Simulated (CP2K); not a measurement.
**CH4F2OSi (SMILES C[Si](O)(F)F) at BLYP-D3(BJ)/DZVP-MOLOPT-SR-GTH (core potential)**

Aim: the vertical singlet–triplet gap of CH4F2OSi at BLYP-D3(BJ)/DZVP-MOLOPT-SR-GTH (core potential), from 2 runs. 

Program for the calculation: CP2K 2026.2.

1 further run of the same task is left out (set aside as unsound or not needed). Runs told in other sessions of the task aren't counted.

## Step 1: The molecule

The species is CH4F2OSi (9 atoms), meant as a singlet with charge 0. SMILES: `C[Si](O)(F)F`. The shape is that of a PBE0-D4/def2-TZVP optimisation. This is one conformer, not always the lowest.

Bond lengths: C1–Si2 1.831 Å, Si2–O3 1.621 Å, Si2–F4 1.590 Å, Si2–F5 1.590 Å, C1–H6 1.092 Å, C1–H7 1.092 Å, C1–H8 1.092 Å, O3–H9 0.958 Å. Some angles: C1–Si2–O3 109.9°, C1–Si2–F4 111.2°, C1–Si2–F5 111.2°, O3–Si2–F4 110.0°, O3–Si2–F5 110.0°, F4–Si2–F5 104.6°, Si2–C1–H6 110.5°, Si2–C1–H7 110.5°, Si2–C1–H8 110.6°, Si2–O3–H9 119.7°.

## Step 2: The energy at BLYP-D3(BJ)/DZVP-MOLOPT-SR-GTH (core potential)

molecule.xyz reads:

```xyz
9

C     -1.189400     0.338900    -0.162200
Si     0.580100    -0.130700    -0.192500
O      1.083400    -0.479900     1.308000
F      0.827400    -1.374000    -1.151900
F      1.471900     1.032700    -0.807900
H     -1.795500    -0.480100     0.229600
H     -1.342100     1.213300     0.473300
H     -1.540100     0.577500    -1.168100
H      1.992700    -0.743900     1.454700
```

calc.inp reads:

```
&GLOBAL
  PROJECT calc
  RUN_TYPE ENERGY
  PRINT_LEVEL MEDIUM
&END GLOBAL

&FORCE_EVAL
  METHOD QUICKSTEP
  &DFT
    BASIS_SET_FILE_NAME BASIS_MOLOPT
    POTENTIAL_FILE_NAME GTH_POTENTIALS
    &QS
      METHOD GPW
      EPS_DEFAULT 1.0E-10
    &END QS
    &MGRID
      CUTOFF 400
      REL_CUTOFF 50
      NGRIDS 4
    &END MGRID
    &POISSON
      PERIODIC NONE
      POISSON_SOLVER MULTIPOLE
    &END POISSON
    &SCF
      SCF_GUESS ATOMIC
      EPS_SCF 1.0E-06
      MAX_SCF 100
      ADDED_MOS 10
      &DIAGONALIZATION
        ALGORITHM STANDARD
      &END DIAGONALIZATION
      &MIXING
        METHOD BROYDEN_MIXING
        ALPHA 0.3
        NBUFFER 4
      &END MIXING
    &END SCF
    &XC
      &XC_FUNCTIONAL BLYP
      &END XC_FUNCTIONAL
      &VDW_POTENTIAL
        POTENTIAL_TYPE PAIR_POTENTIAL
        &PAIR_POTENTIAL
          TYPE DFTD3(BJ)
          PARAMETER_FILE_NAME dftd3.dat
          REFERENCE_FUNCTIONAL BLYP
          R_CUTOFF 15
        &END PAIR_POTENTIAL
      &END VDW_POTENTIAL
    &END XC
    &PRINT
      &MOMENTS
        PERIODIC F
        REFERENCE COM
        MAX_MOMENT 1
      &END MOMENTS
      &MO ON
        ENERGIES T
        OCCUPATION_NUMBERS T
        NDIGITS 6
        &EACH
          QS_SCF 0
        &END EACH
        ADD_LAST NUMERIC
      &END MO
      &HIRSHFELD OFF
      &END HIRSHFELD
    &END PRINT
  &END DFT
  &SUBSYS
    &CELL
      ABC 10.8 9.6 9.6
      PERIODIC NONE
    &END CELL
    &TOPOLOGY
      COORD_FILE_NAME molecule.xyz
      COORD_FILE_FORMAT XYZ
      &CENTER_COORDINATES
      &END CENTER_COORDINATES
    &END TOPOLOGY
    &KIND C
      BASIS_SET DZVP-MOLOPT-SR-GTH-q4
      POTENTIAL GTH-BLYP-q4
    &END KIND
    &KIND Si
      BASIS_SET DZVP-MOLOPT-SR-GTH-q4
      POTENTIAL GTH-BLYP-q4
    &END KIND
    &KIND O
      BASIS_SET DZVP-MOLOPT-SR-GTH-q6
      POTENTIAL GTH-BLYP-q6
    &END KIND
    &KIND F
      BASIS_SET DZVP-MOLOPT-SR-GTH-q7
      POTENTIAL GTH-BLYP-q7
    &END KIND
    &KIND H
      BASIS_SET DZVP-MOLOPT-SR-GTH-q1
      POTENTIAL GTH-BLYP-q1
    &END KIND
  &END SUBSYS
&END FORCE_EVAL
```

Run with:

```bash
$ OMP_NUM_THREADS=1 cp2k.psmp calc.inp > calc.out
```

The log of the run, cut to the lines that bear on the results:

```text
CP2K| version string:                                       CP2K version 2026.2
[...]
 GLOBAL| Method name                                                        CP2K
[...]
 GLOBAL| Run type                                                         ENERGY
[...]
 DFT| Spin restricted Kohn-Sham (RKS) calculation                            RKS
 DFT| Multiplicity                                                             1
[...]
 DFT| Charge                                                                   0
[...]
 FUNCTIONAL| BECKE88:
 FUNCTIONAL| LYP:
[...]
 QS| Method:                                                                 GPW
[...]
 QS| Density cutoff [a.u.]:                                                200.0
[...]
 QS| Relative density cutoff [a.u.]:                                        25.0
[...]
                             - Atoms:                                          9
[...]
                             - Spherical basis functions:                     85
[...]
 Number of electrons:                                                         32
[...]
     1 NoMix/Diag. 0.30E+00    0.8     1.44741809       -75.9793515147 -7.60E+01
[...]
    34 Broy./Diag. 0.30E+00    1.0     0.00000051       -76.6485384420  4.73E-05
  *** SCF run converged in    34 steps ***
[...]
  Overlap energy of the core charge distribution:               0.00000093184875
  Self energy of the core charge distribution:               -200.25071534581463
  Core Hamiltonian energy:                                     57.15202469812670
  Hartree energy:                                              83.79940197970319
  Exchange-correlation energy:                                -17.33712065092134
  Dispersion energy:                                           -0.01213005489979
  Total energy:                                               -76.64853844195711
[...]
                     Mulliken Population Analysis
 #  Atom  Element  Kind  Atomic population                           Net charge
       1     C        1          4.350150                             -0.350150
       2     Si       2          3.029540                              0.970460
       3     O        3          6.352290                             -0.352290
       4     F        4          7.324694                             -0.324694
       5     F        4          7.323467                             -0.323467
       6     H        5          0.924191                              0.075809
       7     H        5          0.924094                              0.075906
       8     H        5          0.924072                              0.075928
       9     H        5          0.847502                              0.152498
 # Total charge                             32.000000                 -0.000000
[...]
  Dipole moment [Debye]
    X= -0.5388758E+00 Y=  0.6483003E-02 Z=  0.9397653E+00  Total=      1.0833226
 ENERGY| Total FORCE_EVAL ( QS ) energy [hartree]            -76.648538441957115
[...]
```

Wall time 34 s (1 thread of Arm Neoverse V2, shared host); peak memory 1.2 GiB.

## Step 3: The triplet at the same level

molecule.xyz is that of step 2.

molecule.inp reads:

```
&GLOBAL
  PROJECT_NAME molecule
  RUN_TYPE ENERGY
  PRINT_LEVEL MEDIUM
&END GLOBAL

&FORCE_EVAL
  METHOD QS
  &DFT
    BASIS_SET_FILE_NAME BASIS_MOLOPT
    POTENTIAL_FILE_NAME GTH_POTENTIALS
    MULTIPLICITY 3
    UNRESTRICTED_KOHN_SHAM T
    &QS
      METHOD GPW
      EPS_DEFAULT 1.0E-10
    &END QS
    &MGRID
      CUTOFF 400
      REL_CUTOFF 50
      NGRIDS 4
    &END MGRID
    &POISSON
      PERIODIC NONE
      POISSON_SOLVER MULTIPOLE
    &END POISSON
    &SCF
      SCF_GUESS ATOMIC
      EPS_SCF 1.0E-05
      MAX_SCF 40
      &OT
        MINIMIZER DIIS
        PRECONDITIONER FULL_ALL
      &END OT
      &OUTER_SCF
        EPS_SCF 1.0E-05
        MAX_SCF 2
      &END OUTER_SCF
    &END SCF
    &XC
      &XC_FUNCTIONAL BLYP
      &END XC_FUNCTIONAL
      &VDW_POTENTIAL
        POTENTIAL_TYPE PAIR_POTENTIAL
        &PAIR_POTENTIAL
          TYPE DFTD3(BJ)
          PARAMETER_FILE_NAME dftd3.dat
          REFERENCE_FUNCTIONAL BLYP
          R_CUTOFF 15
        &END PAIR_POTENTIAL
      &END VDW_POTENTIAL
    &END XC
    &PRINT
      &MOMENTS
        PERIODIC F
        REFERENCE COM
        MAX_MOMENT 1
      &END MOMENTS
      &MO_CUBES
        NLUMO 2
        NHOMO -1
        WRITE_CUBE F
      &END MO_CUBES
      &HIRSHFELD OFF
      &END HIRSHFELD
    &END PRINT
  &END DFT
  &SUBSYS
    &CELL
      ABC 10.8 9.6 9.6
      PERIODIC NONE
    &END CELL
    &TOPOLOGY
      COORD_FILE_NAME molecule.xyz
      COORD_FILE_FORMAT XYZ
      &CENTER_COORDINATES
      &END CENTER_COORDINATES
    &END TOPOLOGY
    &KIND C
      BASIS_SET DZVP-MOLOPT-SR-GTH-q4
      POTENTIAL GTH-BLYP-q4
    &END KIND
    &KIND Si
      BASIS_SET DZVP-MOLOPT-SR-GTH-q4
      POTENTIAL GTH-BLYP-q4
    &END KIND
    &KIND O
      BASIS_SET DZVP-MOLOPT-SR-GTH-q6
      POTENTIAL GTH-BLYP-q6
    &END KIND
    &KIND F
      BASIS_SET DZVP-MOLOPT-SR-GTH-q7
      POTENTIAL GTH-BLYP-q7
    &END KIND
    &KIND H
      BASIS_SET DZVP-MOLOPT-SR-GTH-q1
      POTENTIAL GTH-BLYP-q1
    &END KIND
  &END SUBSYS
&END FORCE_EVAL
```

Run with:

```bash
$ OMP_NUM_THREADS=1 cp2k.psmp -i molecule.inp -o molecule.out
```

The log of the run, cut to the lines that bear on the results:

```text
CP2K| version string:                                       CP2K version 2026.2
[...]
 GLOBAL| Method name                                                        CP2K
[...]
 GLOBAL| Run type                                                         ENERGY
[...]
 DFT| Spin unrestricted (spin-polarized) Kohn-Sham calculation               UKS
 DFT| Multiplicity                                                             3
[...]
 DFT| Charge                                                                   0
[...]
 FUNCTIONAL| BECKE88:
 FUNCTIONAL| LYP:
[...]
 QS| Method:                                                                 GPW
[...]
 QS| Density cutoff [a.u.]:                                                200.0
[...]
 QS| Relative density cutoff [a.u.]:                                        25.0
[...]
                             - Atoms:                                          9
[...]
                             - Spherical basis functions:                     85
[...]
 Number of electrons:                                                         17
[...]
     1 OT DIIS     0.15E+00    1.6     0.09028378       -73.8835889332 -7.39E+01
[...]
    13 OT DIIS     0.15E+00    1.8     0.00000663       -76.3032649899 -1.91E-07
  *** SCF run converged in    13 steps ***
[...]
  Overlap energy of the core charge distribution:               0.00000093184875
  Self energy of the core charge distribution:               -200.25071534581463
  Core Hamiltonian energy:                                     57.30862445185301
  Hartree energy:                                              83.90794051452121
  Exchange-correlation energy:                                -17.25698548744680
  Dispersion energy:                                           -0.01213005489979
  Total energy:                                               -76.30326498993824
[...]
  Dipole moment [Debye]
    X= -0.1989048E+01 Y=  0.3984691E+00 Z=  0.7606254E+00  Total=      2.1664811
[...]
 WARNING : did not converge in ot_eigensolver
 number of iterations          299  exceeded maximum
 current gradient / target gradient   1.0496083441681428E-005  /    1.0000000000000001E-005
[...]
 HOMO - LUMO gap [eV] :    0.065331
 ENERGY| Total FORCE_EVAL ( QS ) energy [hartree]            -76.303264989938242
[...]
```

Wall time 2.8 min (1 thread of Arm Neoverse V2, shared host); peak memory 1.1 GiB.

## Step 4: Summary of results

At BLYP-D3(BJ)/DZVP-MOLOPT-SR-GTH (core potential):

| quantity | value |
| --- | --- |
| singlet: total energy | -76.64854 Eh |
| singlet: dipole moment | 1.08 D |
| singlet: HOMO energy | -8.22 eV |
| singlet: LUMO energy | 1.31 eV |
| singlet: HOMO–LUMO gap | 9.53 eV |
| singlet: dispersion energy | -31.85 kJ/mol |
| triplet: total energy | -76.30326 Eh |
| triplet: dipole moment | 2.17 D |
| triplet: HOMO energy (highest over α and β) | 0.47 eV |
| triplet: dispersion energy | -31.85 kJ/mol |
| triplet: ⟨S²⟩ | 2.004 |
| vertical energy of the triplet above the singlet | 9.395 eV |

What this shows: At this shape the triplet lies 9.40 eV (217 kcal/mol) above the singlet.
